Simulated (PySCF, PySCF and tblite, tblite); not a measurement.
# C₁₃H₆ClF₃OS₃: conformers and averaged spectra, part 2 of 4

PySCF and tblite. Atoms count from 0. The steps go on from the part before.

## (5) GFN2-xTB relaxation, conformer 4

The job: settings as JSON, then the geometry in Å.

```
{"job": {"xc": "GFN2-xTB", "basis": "xTB", "kind": "relax"}, "charge": 0, "multiplicity": 1}
C      5.395500     1.239300    -0.851300
O      5.229300     0.338600     0.221500
C      3.962300    -0.028900     0.505700
C      2.741400     0.397400    -0.142100
C      1.611400    -0.200200     0.426300
C      0.234500     0.019500     0.009000
C     -0.250200     1.118100    -0.682900
C     -1.632900     1.012600    -0.924700
F     -2.321300     1.956900    -1.576200
C     -2.211500    -0.143900    -0.437100
C     -3.582400    -0.562300    -0.538100
S     -4.316900    -0.771200    -2.078400
C     -5.782400    -1.237600    -1.370000
F     -6.862800    -1.575100    -2.091800
C     -5.754700    -1.234200    -0.009500
C     -4.477400    -0.843500     0.493800
Cl    -4.171900    -0.729900     2.169200
S     -1.021900    -1.117900     0.321700
S      2.048900    -1.240500     1.720700
C      3.699200    -0.907700     1.524200
F      4.649200    -1.451600     2.288600
H      4.885000     2.196200    -0.640200
H      5.030500     0.813800    -1.774700
H      6.448900     1.439700    -0.969700
H      2.693200     1.085600    -0.961400
H      0.338600     1.960700    -0.980400
H     -6.601500    -1.507700     0.599800
```

The program printed:

```text
step      E/eV     max force
  0   -1725.31614    1.400
  1   -1725.43521    0.558
  2   -1725.45416    0.261
  3   -1725.46511    0.208
  4   -1725.47882    0.242
  5   -1725.48549    0.198
  6   -1725.49010    0.147
  7   -1725.49367    0.139
  8   -1725.49679    0.121
  9   -1725.49886    0.092
 10   -1725.50029    0.076
 11   -1725.50164    0.084
 12   -1725.50319    0.090
 13   -1725.50487    0.094
 14   -1725.50641    0.090
 15   -1725.50759    0.074
 16   -1725.50852    0.073
 17   -1725.50948    0.075
 18   -1725.51079    0.082
 19   -1725.51263    0.117
 20   -1725.51503    0.144
 21   -1725.51801    0.136
 22   -1725.52166    0.148
 23   -1725.52602    0.164
 24   -1725.53076    0.145
 25   -1725.53538    0.163
 26   -1725.53998    0.183
 27   -1725.54528    0.178
 28   -1725.55152    0.207
 29   -1725.55809    0.209
 30   -1725.56421    0.209
 31   -1725.56979    0.155
 32   -1725.57528    0.213
 33   -1725.57919    0.204
 34   -1725.57809    0.356
 35   -1725.58678    0.120
 36   -1725.58966    0.095
 37   -1725.59827    0.204
 38   -1725.60148    0.182
 39   -1725.60553    0.108
 40   -1725.60748    0.096
 41   -1725.60959    0.110
 42   -1725.61168    0.122
 43   -1725.61386    0.105
 44   -1725.61576    0.104
 45   -1725.61757    0.095
 46   -1725.61912    0.150
 47   -1725.62125    0.112
 48   -1725.62369    0.106
 49   -1725.62511    0.109
 50   -1725.62669    0.099
 51   -1725.62825    0.087
 52   -1725.62980    0.079
 53   -1725.63117    0.077
 54   -1725.63286    0.104
 55   -1725.63504    0.132
 56   -1725.63744    0.106
 57   -1725.63963    0.109
 58   -1725.64159    0.117
 59   -1725.64358    0.108
 60   -1725.64581    0.123
 61   -1725.64783    0.087
 62   -1725.64966    0.100
 63   -1725.65147    0.089
 64   -1725.65321    0.077
 65   -1725.65448    0.065
 66   -1725.65554    0.076
 67   -1725.65669    0.089
 68   -1725.65800    0.075
 69   -1725.65926    0.083
 70   -1725.66043    0.093
 71   -1725.66171    0.092
 72   -1725.66323    0.087
 73   -1725.66475    0.090
 74   -1725.66608    0.076
 75   -1725.66719    0.077
 76   -1725.66835    0.087
 77   -1725.66975    0.087
 78   -1725.67134    0.084
 79   -1725.67287    0.085
 80   -1725.67428    0.089
 81   -1725.67553    0.083
 82   -1725.67674    0.071
 83   -1725.67804    0.078
 84   -1725.67934    0.093
 85   -1725.68075    0.082
 86   -1725.68233    0.100
 87   -1725.68426    0.088
 88   -1725.68598    0.069
 89   -1725.68735    0.053
 90   -1725.68800    0.046
 91   -1725.68852    0.059
 92   -1725.68895    0.053
 93   -1725.68933    0.029
 94   -1725.68933    0.029
 95   -1725.68947    0.026
 96   -1725.68969    0.025
 97   -1725.68980    0.027
 98   -1725.69002    0.026
 99   -1725.69019    0.030
100   -1725.69042    0.036
101   -1725.69066    0.030
102   -1725.69090    0.030
103   -1725.69106    0.029
104   -1725.69120    0.029
105   -1725.69136    0.031
106   -1725.69156    0.029
107   -1725.69177    0.032
108   -1725.69193    0.025
109   -1725.69205    0.025
110   -1725.69216    0.024
111   -1725.69227    0.025
112   -1725.69240    0.026
113   -1725.69253    0.026
114   -1725.69270    0.034
115   -1725.69292    0.033
116   -1725.69320    0.036
117   -1725.69347    0.035
118   -1725.69370    0.028
119   -1725.69386    0.023
120   -1725.69398    0.019
121   -1725.69408    0.018
122   -1725.69417    0.020
123   -1725.69425    0.020
124   -1725.69433    0.016
125   -1725.69441    0.016
126   -1725.69446    0.014
127   -1725.69450    0.013
128   -1725.69454    0.016
129   -1725.69457    0.017
130   -1725.69460    0.014
131   -1725.69462    0.013
132   -1725.69465    0.011
133   -1725.69467    0.011
134   -1725.69469    0.010
135   -1725.69470    0.006
136   -1725.69471    0.006
137   -1725.69472    0.007
138   -1725.69474    0.008
139   -1725.69475    0.010
140   -1725.69477    0.012
141   -1725.69479    0.011
142   -1725.69481    0.010
143   -1725.69483    0.009
144   -1725.69486    0.010
145   -1725.69488    0.014
146   -1725.69491    0.014
147   -1725.69494    0.014
148   -1725.69497    0.008
149   -1725.69500    0.011
150   -1725.69503    0.016
151   -1725.69506    0.017
152   -1725.69509    0.012
153   -1725.69512    0.011
154   -1725.69514    0.010
155   -1725.69515    0.009
156   -1725.69516    0.007
157   -1725.69517    0.006
158   -1725.69518    0.008
159   -1725.69519    0.010
160   -1725.69520    0.008
161   -1725.69521    0.005
162   -1725.69522    0.005
163   -1725.69522    0.006
164   -1725.69523    0.005
165   -1725.69523    0.004
166   -1725.69524    0.005
167   -1725.69524    0.005
168   -1725.69525    0.004
169   -1725.69525    0.004
170   -1725.69525    0.004
```

Hardware: 1 thread of Arm Neoverse V1, shared host.

Relaxing gained 0.379 eV and moved the atoms by 0.62 Å on average (rms).

## (6) GFN2-xTB relaxation, conformer 5

The job: settings as JSON, then the geometry in Å.

```
{"job": {"xc": "GFN2-xTB", "basis": "xTB", "kind": "relax"}, "charge": 0, "multiplicity": 1}
C      5.713200     1.212600     1.579200
O      4.370300     0.745100     1.736900
C      3.584000     0.812700     0.653700
C      2.219900     0.374500     0.697400
C      1.538500     0.510100    -0.485600
C      0.158800     0.162600    -0.795100
C     -0.509000     0.298900    -1.999200
C     -1.842900    -0.146500    -1.906000
F     -2.677600    -0.126300    -2.959700
C     -2.208900    -0.622400    -0.666300
C     -3.489300    -1.129500    -0.259500
S     -3.643600    -2.713700     0.404700
C     -5.317000    -2.534500     0.583900
F     -6.107800    -3.491000     1.072800
C     -5.782800    -1.312300     0.153500
C     -4.722100    -0.499600    -0.320500
Cl    -5.018400     1.091100    -0.901800
S     -0.879700    -0.515000     0.406100
S      2.576700     1.205400    -1.675800
C      3.884000     1.293500    -0.596200
F      5.072200     1.790400    -0.962100
H      5.715500     2.284800     1.334200
H      6.251600     0.633600     0.845100
H      6.217500     1.085600     2.534700
H      1.781600    -0.041100     1.609000
H     -0.083100     0.691300    -2.897100
H     -6.821400    -1.033900     0.192000
```

The program printed:

```text
step      E/eV     max force
  0   -1725.44954    1.601
  1   -1725.55378    0.612
  2   -1725.57175    0.288
  3   -1725.58056    0.283
  4   -1725.59633    0.238
  5   -1725.60323    0.191
  6   -1725.60948    0.156
  7   -1725.61332    0.135
  8   -1725.61716    0.152
  9   -1725.62067    0.142
 10   -1725.62366    0.100
 11   -1725.62581    0.100
 12   -1725.62756    0.109
 13   -1725.62925    0.092
 14   -1725.63070    0.075
 15   -1725.63161    0.054
 16   -1725.63216    0.058
 17   -1725.63266    0.056
 18   -1725.63318    0.063
 19   -1725.63370    0.054
 20   -1725.63427    0.062
 21   -1725.63500    0.067
 22   -1725.63601    0.080
 23   -1725.63718    0.085
 24   -1725.63826    0.093
 25   -1725.63926    0.078
 26   -1725.64037    0.085
 27   -1725.64169    0.095
 28   -1725.64300    0.079
 29   -1725.64401    0.074
 30   -1725.64474    0.065
 31   -1725.64532    0.050
 32   -1725.64579    0.045
 33   -1725.64614    0.037
 34   -1725.64614    0.037
 35   -1725.64629    0.033
 36   -1725.64667    0.037
 37   -1725.64677    0.037
 38   -1725.64707    0.025
 39   -1725.64726    0.027
 40   -1725.64745    0.029
 41   -1725.64764    0.029
 42   -1725.64784    0.031
 43   -1725.64805    0.030
 44   -1725.64830    0.038
 45   -1725.64859    0.038
 46   -1725.64896    0.044
 47   -1725.64939    0.046
 48   -1725.64984    0.046
 49   -1725.65030    0.042
 50   -1725.65080    0.050
 51   -1725.65133    0.051
 52   -1725.65184    0.052
 53   -1725.65231    0.050
 54   -1725.65276    0.040
 55   -1725.65317    0.045
 56   -1725.65352    0.042
 57   -1725.65378    0.036
 58   -1725.65399    0.033
 59   -1725.65421    0.029
 60   -1725.65444    0.028
 61   -1725.65466    0.031
 62   -1725.65488    0.031
 63   -1725.65515    0.038
 64   -1725.65546    0.043
 65   -1725.65579    0.034
 66   -1725.65611    0.035
 67   -1725.65647    0.046
 68   -1725.65692    0.050
 69   -1725.65744    0.047
 70   -1725.65782    0.031
 71   -1725.65802    0.026
 72   -1725.65817    0.027
 73   -1725.65836    0.033
 74   -1725.65860    0.039
 75   -1725.65884    0.042
 76   -1725.65906    0.033
 77   -1725.65928    0.031
 78   -1725.65953    0.037
 79   -1725.65975    0.034
 80   -1725.65992    0.030
 81   -1725.66004    0.029
 82   -1725.66019    0.026
 83   -1725.66034    0.033
 84   -1725.66047    0.029
 85   -1725.66057    0.020
 86   -1725.66066    0.023
 87   -1725.66079    0.025
 88   -1725.66092    0.031
 89   -1725.66102    0.024
 90   -1725.66109    0.013
 91   -1725.66115    0.016
 92   -1725.66123    0.017
 93   -1725.66134    0.021
 94   -1725.66144    0.020
 95   -1725.66154    0.019
 96   -1725.66165    0.019
 97   -1725.66178    0.024
 98   -1725.66190    0.023
 99   -1725.66200    0.019
100   -1725.66208    0.017
101   -1725.66217    0.021
102   -1725.66228    0.020
103   -1725.66238    0.018
104   -1725.66247    0.016
105   -1725.66255    0.016
106   -1725.66264    0.020
107   -1725.66274    0.023
108   -1725.66285    0.022
109   -1725.66295    0.022
110   -1725.66307    0.025
111   -1725.66320    0.019
112   -1725.66330    0.021
113   -1725.66335    0.018
114   -1725.66339    0.014
115   -1725.66342    0.012
116   -1725.66344    0.009
117   -1725.66347    0.010
118   -1725.66349    0.010
119   -1725.66351    0.011
120   -1725.66353    0.012
121   -1725.66356    0.010
122   -1725.66358    0.012
123   -1725.66361    0.013
124   -1725.66364    0.012
125   -1725.66369    0.016
126   -1725.66373    0.016
127   -1725.66378    0.013
128   -1725.66381    0.013
129   -1725.66385    0.012
130   -1725.66390    0.017
131   -1725.66396    0.018
132   -1725.66400    0.013
133   -1725.66404    0.014
134   -1725.66408    0.015
135   -1725.66413    0.017
136   -1725.66419    0.016
137   -1725.66425    0.015
138   -1725.66429    0.013
139   -1725.66432    0.011
140   -1725.66434    0.008
141   -1725.66436    0.008
142   -1725.66437    0.007
143   -1725.66438    0.007
144   -1725.66439    0.006
145   -1725.66439    0.005
146   -1725.66440    0.004
```

Hardware: 1 thread of Arm Neoverse V1, shared host.

Relaxing gained 0.215 eV and moved the atoms by 0.26 Å on average (rms).

## (7) Shieldings, conformer 1: WP04/6-31G*

The job: settings as JSON, then the geometry in Å.

```
{"job": {"xc": "WP04", "basis": "6-31G*", "kind": "nmr", "pop": true}, "charge": 0, "multiplicity": 1}
C     -5.852672    -0.571090    -0.964481
O     -4.460850    -0.776318    -1.092301
C     -3.640367    -0.062832    -0.292492
C     -2.237350    -0.240992    -0.392121
C     -1.513308     0.537479     0.468889
C     -0.097790     0.596195     0.619184
C      0.629128     1.380276     1.481926
C      2.003161     1.167632     1.351235
F      2.908823     1.822675     2.092653
C      2.369324     0.233285     0.402971
C      3.687430    -0.182470     0.057816
S      5.077750     0.499210     0.865796
C      6.125822    -0.484358    -0.091759
F      7.441315    -0.406049     0.079734
C      5.478756    -1.285988    -0.974339
C      4.081356    -1.107948    -0.883301
Cl     2.978576    -1.973687    -1.865746
S      0.940362    -0.404340    -0.355529
S     -2.551832     1.534563     1.450185
C     -3.944459     0.868315     0.664446
F     -5.157808     1.301572     1.042372
H     -6.125972     0.464372    -1.184667
H     -6.204234    -0.831968     0.037443
H     -6.313531    -1.231961    -1.695722
H     -1.797329    -0.930498    -1.088407
H      0.195863     2.076590     2.175846
H      5.959940    -1.965241    -1.651607
```

The program printed:

```text
coarse grid: 28680 points
cycle   1  E = -2562.2084246797  dE =  4.266e+00  |g| = 1.366e+00  |ddm| = 6.610e+00
cycle   2  E = -2561.4857771736  dE =  7.226e-01  |g| = 2.353e+00  |ddm| = 3.139e+00
cycle   3  E = -2562.5017408072  dE = -1.016e+00  |g| = 4.394e-01  |ddm| = 2.398e+00
cycle   4  E = -2562.5436651551  dE = -4.192e-02  |g| = 1.702e-01  |ddm| = 6.208e-01
cycle   5  E = -2562.5493030742  dE = -5.638e-03  |g| = 7.919e-02  |ddm| = 2.677e-01
cycle   6  E = -2562.5507820620  dE = -1.479e-03  |g| = 3.193e-02  |ddm| = 1.163e-01
cycle   7  E = -2562.5510369110  dE = -2.548e-04  |g| = 8.758e-03  |ddm| = 4.133e-02
cycle   8  E = -2562.5510550072  dE = -1.810e-05  |g| = 3.358e-03  |ddm| = 1.347e-02
cycle   9  E = -2562.5510579190  dE = -2.912e-06  |g| = 8.809e-04  |ddm| = 4.473e-03
final grid: 270944 points
cycle  10  E = -2562.3056190757  dE = -4.989e-05  |g| = 1.487e-02  |ddm| = 5.632e-02
cycle  11  E = -2562.3055246228  dE =  9.445e-05  |g| = 2.516e-02  |ddm| = 3.937e-02
cycle  12  E = -2562.3056702896  dE = -1.457e-04  |g| = 2.327e-03  |ddm| = 2.741e-02
cycle  13  E = -2562.3056714769  dE = -1.187e-06  |g| = 8.919e-04  |ddm| = 3.242e-03
cycle  14  E = -2562.3056716715  dE = -1.946e-07  |g| = 3.187e-04  |ddm| = 1.318e-03
cycle  15  E = -2562.3056716970  dE = -2.551e-08  |g| = 8.954e-05  |ddm| = 4.207e-04
cycle  16  E = -2562.3056716987  dE = -1.635e-09  |g| = 4.728e-05  |ddm| = 1.439e-04
cycle  17  E = -2562.3056716992  dE = -5.712e-10  |g| = 1.042e-05  |ddm| = 6.138e-05
converged SCF energy = -2562.3056716992

GIAO shielding tensors (ppm)
atom      isotropic    diamagn.    paramagn.     s11        s22        s33       span
  0 C      129.581     236.410    -106.830    106.405    106.448    175.888     69.483
  1 O      242.688     395.293    -152.606    148.217    288.410    291.436    143.218
  2 C       56.555     260.585    -204.031     11.793     52.442    105.429     93.635
  3 C       78.669     268.803    -190.134     23.158     66.385    146.464    123.306
  4 C       63.940     262.036    -198.097     -0.228     54.993    137.054    137.282
  5 C       53.846     268.268    -214.422    -11.072     34.993    137.617    148.689
  6 C       83.164     265.407    -182.243     31.601     68.451    149.439    117.838
  7 C       40.509     260.132    -219.623      2.190     46.090     73.247     71.057
  8 F      321.169     471.334    -150.165    229.646    325.443    408.418    178.772
  9 C       69.256     274.142    -204.886     23.456     51.511    132.799    109.343
 10 C       65.719     258.398    -192.679      6.099     62.354    128.705    122.606
 11 S      324.693    1058.429    -733.736    219.287    370.975    383.817    164.530
 12 C       24.181     273.310    -249.129    -38.644     41.236     69.950    108.594
 13 F      312.178     459.455    -147.277    239.536    296.707    400.290    160.754
 14 C       83.098     255.988    -172.890     31.314     75.271    142.710    111.396
 15 C       68.500     265.314    -196.815     22.058     74.798    108.644     86.586
 16 Cl     732.151    1155.222    -423.071    526.655    736.773    933.026    406.371
 17 S      339.287    1068.906    -729.619    212.798    396.860    408.202    195.404
 18 S      364.050    1061.898    -697.847    237.230    404.801    450.119    212.889
 19 C       39.061     272.202    -233.141      8.567     40.369     68.248     59.681
 20 F      341.495     466.680    -125.185    298.867    323.771    401.847    102.980
 21 H       28.614      24.970       3.644     24.819     27.504     33.519      8.700
 22 H       28.618      24.966       3.652     24.859     27.455     33.540      8.681
 23 H       28.911      25.363       3.548     24.735     27.422     34.576      9.840
 24 H       26.550      39.793     -13.242     21.305     26.702     31.643     10.338
 25 H       26.572      32.820      -6.249     21.478     27.440     30.796      9.318
 26 H       26.815      25.244       1.571     22.623     28.674     29.149      6.527
```

Wall time 3.2 min (1 thread of Arm Neoverse V1, shared host); peak memory 2.1 GiB.

In short: HOMO -6.73 eV, LUMO -3.90 eV; dipole 2.09 D.

## (8) Single-point energy, conformer 1: B3LYP/6-31G*

The job, as its differences from that of step 7:

```diff
@@ -1,2 +1,2 @@
-{"job": {"xc": "WP04", "basis": "6-31G*", "kind": "nmr", "pop": true}, "charge": 0, "multiplicity": 1}
+{"job": {"xc": "B3LYP", "basis": "6-31G*", "kind": "sp"}, "charge": 0, "multiplicity": 1}
 C     -5.852672    -0.571090    -0.964481
```

The program printed:

```text
coarse grid: 28680 points
cycle   1  E = -2528.3852157698  dE =  4.542e+00  |g| = 9.683e-01  |ddm| = 6.391e+00
cycle   2  E = -2528.0825800118  dE =  3.026e-01  |g| = 1.571e+00  |ddm| = 2.207e+00
cycle   3  E = -2528.5500029425  dE = -4.674e-01  |g| = 2.418e-01  |ddm| = 1.584e+00
cycle   4  E = -2528.5620585879  dE = -1.206e-02  |g| = 1.077e-01  |ddm| = 3.676e-01
cycle   5  E = -2528.5645714760  dE = -2.513e-03  |g| = 3.478e-02  |ddm| = 1.468e-01
cycle   6  E = -2528.5648359511  dE = -2.645e-04  |g| = 1.501e-02  |ddm| = 5.378e-02
cycle   7  E = -2528.5648915893  dE = -5.564e-05  |g| = 4.291e-03  |ddm| = 2.028e-02
cycle   8  E = -2528.5648959641  dE = -4.375e-06  |g| = 1.430e-03  |ddm| = 6.471e-03
final grid: 270944 points
cycle   9  E = -2528.3784218998  dE = -2.554e-05  |g| = 1.087e-02  |ddm| = 4.197e-02
cycle  10  E = -2528.3783724819  dE =  4.942e-05  |g| = 1.840e-02  |ddm| = 2.909e-02
cycle  11  E = -2528.3784468418  dE = -7.436e-05  |g| = 2.589e-03  |ddm| = 2.139e-02
cycle  12  E = -2528.3784486050  dE = -1.763e-06  |g| = 6.434e-04  |ddm| = 3.655e-03
cycle  13  E = -2528.3784487052  dE = -1.002e-07  |g| = 1.801e-04  |ddm| = 9.002e-04
cycle  14  E = -2528.3784487117  dE = -6.476e-09  |g| = 7.559e-05  |ddm| = 2.497e-04
cycle  15  E = -2528.3784487130  dE = -1.349e-09  |g| = 3.001e-05  |ddm| = 1.148e-04
cycle  16  E = -2528.3784487133  dE = -2.410e-10  |g| = 5.173e-06  |ddm| = 3.857e-05
converged SCF energy = -2528.3784487133
```

Run time: 86 s. Hardware: 1 thread of Arm Neoverse V1, shared host; peak memory 1.6 GiB.

Key values: HOMO -5.17 eV, LUMO -1.87 eV; dipole 1.87 D.

(Part 2 of 4 ends here.)
